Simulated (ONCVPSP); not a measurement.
# Pseudopotential generation for N: ONCV, PBE

Task: generate the file, and judge it by its errors in other configurations, its logarithmic derivatives, its ghosts and its cutoff.

Method: ONCVPSP 4.0.1.1 (patched build), PBE, scalar-relativistic.

### Step 1. Starting point

The settings as typed:

```
element                 : nitrogen (N, Z = 7)
type                    : optimised norm-conserving Vanderbilt (ONCV)
frozen core             : [He]
valence charge          : 5
reference configuration : 2s2 2p3
partial waves           : 2s: rc 0.70 bohr, ncon 4, nbas 8, qcut 11.1 1/bohr, 2 projectors, debl 0.6 Ha; 2p: rc 1.55 bohr, ncon 3, nbas 8, qcut 7.9 1/bohr, 2 projectors, debl 2.8 Ha; d scattering state at 0.06 Ha: rc 1.60 bohr, ncon 4, nbas 7, qcut 7 1/bohr, 2 projectors, debl 1.3 Ha
local potential         : polynomial inside 0.60 bohr (lpopt 5, dvloc0 3 Ha)
core correction         : not asked for
```

The nodes and maxima of the atom's own shells, from an earlier all-electron run, set the scale for the radii.

All-electron outer shells of the reference configuration (PBE, scalar-relativistic, ld1.x):

| shell | level (eV) | outermost node (bohr) | outermost maximum (bohr) |
| --- | --- | --- | --- |
| 1s | -384.72 | – | 0.15 |
| 2s | -18.58 | 0.32 | 1.02 |
| 2p | -7.09 | – | 0.98 |

### Step 2. The generation run

Contents of N.dat:

```
# ATOM AND REFERENCE CONFIGURATION
# atsym  z   nc   nv     iexc    psfile
  N 7.00    1    2        4      upf
#
#   n    l    f
    1    0    2.00
    2    0    2.00
    2    1    3.00
#
# PSEUDOPOTENTIAL AND OPTIMIZATION
# lmax
    2
#
#   l,   rc,      ep,       ncon, nbas, qcut
    0    0.70    0.00    4    8   11.10
    1    1.55    0.00    3    8    7.90
    2    1.60    0.06    4    7    7.00
#
# LOCAL POTENTIAL
# lloc, lpopt,  rc(5),   dvloc0
    4    5    0.60    3.00
#
# VANDERBILT-KLEINMAN-BYLANDER PROJECTORs
# l, nproj, debl
    0    2    0.60
    1    2    2.80
    2    2    1.30
#
# MODEL CORE CHARGE
# icmod, fcfact, rcfact
    0    0.00    0.00
#
# LOG DERIVATIVE ANALYSIS
# epsh1, epsh2, depsh
   -2.00    5.00    0.02
#
# OUTPUT GRID
# rlmax, drl
    6.00    0.01
#
# TEST CONFIGURATIONS
# ncnf
    4
# nvcnf
#   n    l    f
    2
    2    0    2.00
    2    1    2.00
#
    2
    2    0    2.00
    2    1    1.00
#
    2
    2    0    2.00
    2    1    0.00
#
    2
    2    0    1.00
    2    1    3.00
#
```

The run is started by

```
$ oncvpsp.x < N.dat > N.out
```

Output in N.out (without the consistency checks and plot data):

```text
ONCVPSP  (Optimized Norm-Conservinng Vanderbilt PSeudopotential)
scalar-relativistic version 4.0.1.1, modified

#   n    l    f        energy (Ha)
    1    0    2.00    -1.4138222E+01
    2    0    2.00    -6.8290674E-01
    2    1    3.00    -2.6054783E-01

Reference configufation results
  iterations    23
  all-electron total energy (Ha)   -5.44530351D+01

Begin loop to  construct optimized pseudo wave functions
and semi-local pseudopoentials for all angular momenta

WARNING wellstate: negative energy specified for n= 3 l=  0
WARNING scattering state with energy  0.25000000
WARNING will be used for the first projector

   Wellstate for l =  0  n =  3
     eigenvalue =   0.2500
     asymptotic potential =   0.7500
     half-point radius =  5.2452

Calculating optimized projector #   1

 for l=   0

    Fraction of norm inside rc  0.113829
    Optimizing pswf for qcut=  11.12 a_B^-1,  ecut=  61.87 Ha
    Residual kinetic energy error=  8.52D-04 Ha

    Energy error per electron        Cutoff
         Ha          eV             Ha
         0.01000     0.27211       18.78
         0.00100     0.02721       58.48
         0.00010     0.00272      323.01
         0.00001     0.00027      390.07

Calculating optimized projector #   2

 for l=   0

    Fraction of norm inside rc  0.021657
    Optimizing pswf for qcut=  11.12 a_B^-1,  ecut=  61.87 Ha
    Residual kinetic energy error=  1.16D-04 Ha

    Energy error per electron        Cutoff
         Ha          eV             Ha
         0.01000     0.27211       12.60
         0.00100     0.02721       24.91
         0.00010     0.00272       97.66
         0.00001     0.00027      464.10

   Wellstate for l =  1  n =  4
     eigenvalue =   2.5395
     asymptotic potential =   3.0395
     half-point radius =  3.1093

Calculating optimized projector #   1

 for l=   1

    Fraction of norm inside rc  0.622526
    Optimizing pswf for qcut=   7.91 a_B^-1,  ecut=  31.27 Ha
    Residual kinetic energy error=  3.69D-06 Ha

    Energy error per electron        Cutoff
         Ha          eV             Ha
         0.01000     0.27211       16.63
         0.00100     0.02721       21.93
         0.00010     0.00272       26.12
         0.00001     0.00027       29.78

Calculating optimized projector #   2

 for l=   1

    Fraction of norm inside rc  0.137859
    Optimizing pswf for qcut=   7.91 a_B^-1,  ecut=  31.27 Ha
    Residual kinetic energy error=  5.54D-05 Ha

    Energy error per electron        Cutoff
         Ha          eV             Ha
         0.01000     0.27211       19.96
         0.00100     0.02721       25.54
         0.00010     0.00272       30.14
         0.00001     0.00027       78.98

   Wellstate for l =  2  n =  3
     eigenvalue =   0.0600
     asymptotic potential =   0.5600
     half-point radius = 31.7646

   Wellstate for l =  2  n =  4
     eigenvalue =   1.3600
     asymptotic potential =   1.8600
     half-point radius =  4.3068

Calculating optimized projector #   1

 for l=   2

    Fraction of norm inside rc  0.000098
    Optimizing pswf for qcut=   7.00 a_B^-1,  ecut=  24.53 Ha
    Residual kinetic energy error=  1.79D-09 Ha

    Energy error per electron        Cutoff
         Ha          eV             Ha
         0.01000     0.27211        0.05
         0.00100     0.02721        0.29
         0.00010     0.00272        0.99
         0.00001     0.00027        3.93

Calculating optimized projector #   2

 for l=   2

    Fraction of norm inside rc  0.135294
    Optimizing pswf for qcut=   7.00 a_B^-1,  ecut=  24.53 Ha
    Residual kinetic energy error=  1.30D-05 Ha

    Energy error per electron        Cutoff
         Ha          eV             Ha
         0.01000     0.27211        7.53
         0.00100     0.02721       13.97
         0.00010     0.00272       20.06
         0.00001     0.00027       25.21

Construct Vanderbilt / Kleinmman-Bylander projectors

B matrix Hermiticity error, ll=   0
   1   2    2.3550E-05

  Orthonormal projector coefficients -6.5555E+01  6.9876E+00

B matrix Hermiticity error, ll=   1
   1   2   -9.2562E-05

  Orthonormal projector coefficients -1.7682E+00 -9.3855E-01

B matrix Hermiticity error, ll=   2
   1   2    3.9157E-07

  Orthonormal projector coefficients -3.2519E+00 -1.1640E+00

Pseudoatom total energy   -9.602240

Diagnostic tests using Vanderbilt-Kleinman-Bylander pseudopotentials
  1 or more projectors used as specified by nproj input data

   l    rcore       rmatch      e in        delta e   norm test  slope test

   0   0.7004018   0.7216675  -0.6829067   0.0000069   1.0000468   1.0000335
   0   0.7004018   0.7216675   0.2500000   0.0000646   1.0002220   1.0002220

   1   1.5519534   1.5990740  -0.2605478  -0.0000175   1.0000093   0.9999645
   1   1.5519534   1.5990740   2.5394522  -0.0000729   1.0001162   1.0001162

   2   1.6086685   1.6575111   0.0600000   0.0000040   1.0000265   1.0000265
   2   1.6086685   1.6575111   1.3600000   0.0000126   1.0000635   1.0000635

 Testing for bound ghosts
   n   l    E NL Schr. Eq   E Basis Diag.   E Cutoff

       0                      -11.088420    528.77  WARNING - GHOST(-)
   1   0       -0.682900       -0.392453    528.77

   2   1       -0.260565       -0.254408    125.34

 Testing for highly-localized positive-energy ghosts
       l    <radius>/rc     E Basis Diag.   E Cutoff

Test configuration 0

   n   l     f        eae           eps        diff
   1   0  2.0000  -14.13822183
   2   0  2.0000   -0.68290674   -0.68289985    6.89D-06
   2   1  3.0000   -0.26054783   -0.26056536   -1.75D-05

    Total energies and differences
      AE_ref= -5.44530351D+01  AE_tst= -5.44530351D+01  dif=  0.00D+00
      PS_ref= -9.60223999D+00  PS_tst= -9.60223999D+00  dif= -1.78D-15
      PSP excitation error=  1.78D-15

Test configuration 1

   n   l     f        eae           eps        diff
   1   0  2.0000  -14.76144207
   2   0  2.0000   -1.19296401   -1.19259326    3.71D-04
   2   1  2.0000   -0.76027961   -0.75786032    2.42D-03

    Total energies and differences
      AE_ref= -5.44530351D+01  AE_tst= -5.39535657D+01  dif=  4.99D-01
      PS_ref= -9.60223999D+00  PS_tst= -9.10357416D+00  dif=  4.99D-01
      PSP excitation error=  8.04D-04

Test configuration 2

   n   l     f        eae           eps        diff
   1   0  2.0000  -15.57681778
   2   0  2.0000   -1.80659260   -1.80207072    4.52D-03
   2   1  1.0000   -1.37852229   -1.36603234    1.25D-02

    Total energies and differences
      AE_ref= -5.44530351D+01  AE_tst= -5.28932188D+01  dif=  1.56D+00
      PS_ref= -9.60223999D+00  PS_tst= -8.04973207D+00  dif=  1.55D+00
      PSP excitation error=  7.31D-03

Test configuration 3

   n   l     f        eae           eps        diff
   1   0  2.0000  -16.56788995
   2   0  2.0000   -2.50354763   -2.48508645    1.85D-02

    Total energies and differences
      AE_ref= -5.44530351D+01  AE_tst= -5.11629894D+01  dif=  3.29D+00
      PS_ref= -9.60223999D+00  PS_tst= -6.34348058D+00  dif=  3.26D+00
      PSP excitation error=  3.13D-02

Test configuration 4

   n   l     f        eae           eps        diff
   1   0  2.0000  -14.76836705
   2   0  1.0000   -1.19709704   -1.19909152   -1.99D-03
   2   1  3.0000   -0.76390853   -0.76466699   -7.58D-04

    Total energies and differences
      AE_ref= -5.44530351D+01  AE_tst= -5.35206244D+01  dif=  9.32D-01
      PS_ref= -9.60223999D+00  PS_tst= -8.66902781D+00  dif=  9.33D-01
      PSP excitation error= -8.02D-04
```

Wall time 4.2 s (1 thread of Neoverse-N1, shared host).

The projector energies used in the s channel were -0.683, 0.250 Ha; the program set a typed value aside.

All-electron and pseudo partial waves u(r) = r·R(r), from the program's wave files:

```
r (bohr)   2p AE   2p PS
   0.080  0.0498  0.0196
   0.160  0.1542  0.0761
   0.240  0.2734  0.1629
   0.320  0.3880  0.2706
   0.400  0.4893  0.3879
   0.480  0.5741  0.5035
   0.560  0.6427  0.6079
   0.640  0.6959  0.6938
   0.720  0.7348  0.7576
   0.800  0.7607  0.7985
   0.880  0.7754  0.8184
   0.960  0.7808  0.8214
   1.040  0.7785  0.8118
   1.120  0.7701  0.7942
   1.200  0.7568  0.7719
   1.280  0.7398  0.7476
   1.360  0.7199  0.7230
   1.440  0.6979  0.6986
   1.520  0.6745  0.6745
   1.600  0.6502  0.6501
   1.680  0.6252  0.6252
   1.760  0.6001  0.6001
   1.840  0.5750  0.5750
   1.920  0.5502  0.5502
   2.000  0.5258  0.5257
   2.080  0.5019  0.5018
```

### Step 3. The configuration tests of the same run

Excitation and ionisation energies from 2s2 2p3, with the error of the potential.

```tsv
valence configuration	charge	ΔE all-electron (eV)	error AE − PS (meV)
2s2 2p2	+1	13.591	+22
2s2 2p1	+2	42.445	+199
2s2 2p0	+3	89.527	+852
2s1 2p3	+1	25.372	-22
```

### Step 4. Logarithmic derivatives

Taken from the files of the generation run. The phase is arctan(r·R′/R) of the radial function R, unwrapped, with energies in Ha. A pole is an energy at which the radial function vanishes at the test radius. The pseudo phase is shifted by a multiple of π to meet the all-electron one at the reference energy. Levels narrower than the energy grid can be missing from the poles. The last column is the largest difference on the grid between −0.5 and +0.5 Ha.

| channel | radius (bohr) | reference (Ha) | poles AE | poles PS | window around the reference with phases within 0.05 rad (Ha) | largest difference near zero (rad) |
| --- | --- | --- | --- | --- | --- | --- |
| s | 0.71 | -0.68 | none | none | the whole range | 0.000 |
| p | 1.57 | -0.26 | 0.62 | 0.62 | the whole range | 0.000 |
| d | 1.63 | 0.06 | 4.08 | 4.08 | the whole range | 0.000 |

Phases (rad) along the scan:

```csv
E (Ha),p AE,p PS,s AE,s PS
-1.98,1.013,1.013,0.297,0.297
-1.62,0.880,0.880,0.206,0.206
-1.26,0.634,0.634,0.109,0.109
-0.90,0.131,0.131,0.007,0.007
-0.54,-0.623,-0.623,-0.097,-0.097
-0.18,-1.131,-1.131,-0.202,-0.202
0.18,-1.389,-1.389,-0.305,-0.305
0.54,-1.543,-1.543,-0.405,-0.405
0.90,-1.657,-1.657,-0.500,-0.500
1.26,-1.762,-1.762,-0.589,-0.589
1.62,-1.881,-1.881,-0.670,-0.670
1.98,-2.045,-2.045,-0.745,-0.745
2.34,-2.319,-2.319,-0.813,-0.813
2.70,-2.830,-2.830,-0.875,-0.874
3.06,-3.521,-3.520,-0.930,-0.930
3.42,-3.989,-3.989,-0.980,-0.980
3.78,-4.233,-4.232,-1.026,-1.025
4.14,-4.370,-4.369,-1.067,-1.067
4.50,-4.458,-4.457,-1.105,-1.104
4.86,-4.520,-4.518,-1.139,-1.138
```

### Step 5. Convergence and ghost test

Read off the output, the cutoffs (Ha) at which the residual kinetic energy of the hardest occupied pseudo-wave falls to 1 and 0.1 mHa per electron: 58 Ha and 323 Ha.

The program's own ghost test: GHOST(-) flagged for s at -301.7 eV; no localised positive-energy state flagged.

Cutoff (Ha) at which the first wave of each channel reaches a given error (Ha per electron):

```
  error      s     p    d
1.0e-02   18.8  16.6  0.1
3.2e-03   25.4  19.5  0.2
1.0e-03   58.5  21.9  0.3
3.2e-04  189.7  24.3  0.5
1.0e-04  323.0  26.1  1.0
3.2e-05  357.5  27.9  2.1
1.0e-05  390.1  29.8  3.9
```

### Step 6. Summary of results

| quantity | value |
| --- | --- |
| cutoffs for 1 and 0.1 mHa per electron, occupied waves | 58 Ha and 323 Ha |
| bound ghosts | s at -301.73 eV |
| GHOST(+) flags | none at low energy |
| largest test error (AE − PS) | +852 meV, for 2s2 2p0 |
| largest phase difference near zero energy, channels read | 0.000 rad |
| projector energies reset by the program | s: -0.683, 0.250 Ha |

What this shows: A bound ghost (s) makes it unfit for use: electrons can fall into a state that the atom doesn't have. The worst unpolarised test, 2s2 2p0, is off by 852 meV on 89.5 eV; by total energies transferability rates as poor. That test lies far up in energy; among those under 40 eV, nearer to bonding, the largest error is 22 meV. It counts as hard, with 58 Ha needed at the looser tolerance. The tighter tolerance needs 323 Ha, and converged work needs a cutoff nearer that. At the looser tolerance the 2s wave is the slowest; 2p needs 22 Ha. Near zero energy the phases of the channels with partial waves agree within 0.001 rad. All of this concerns the isolated atom, not yet a solid.
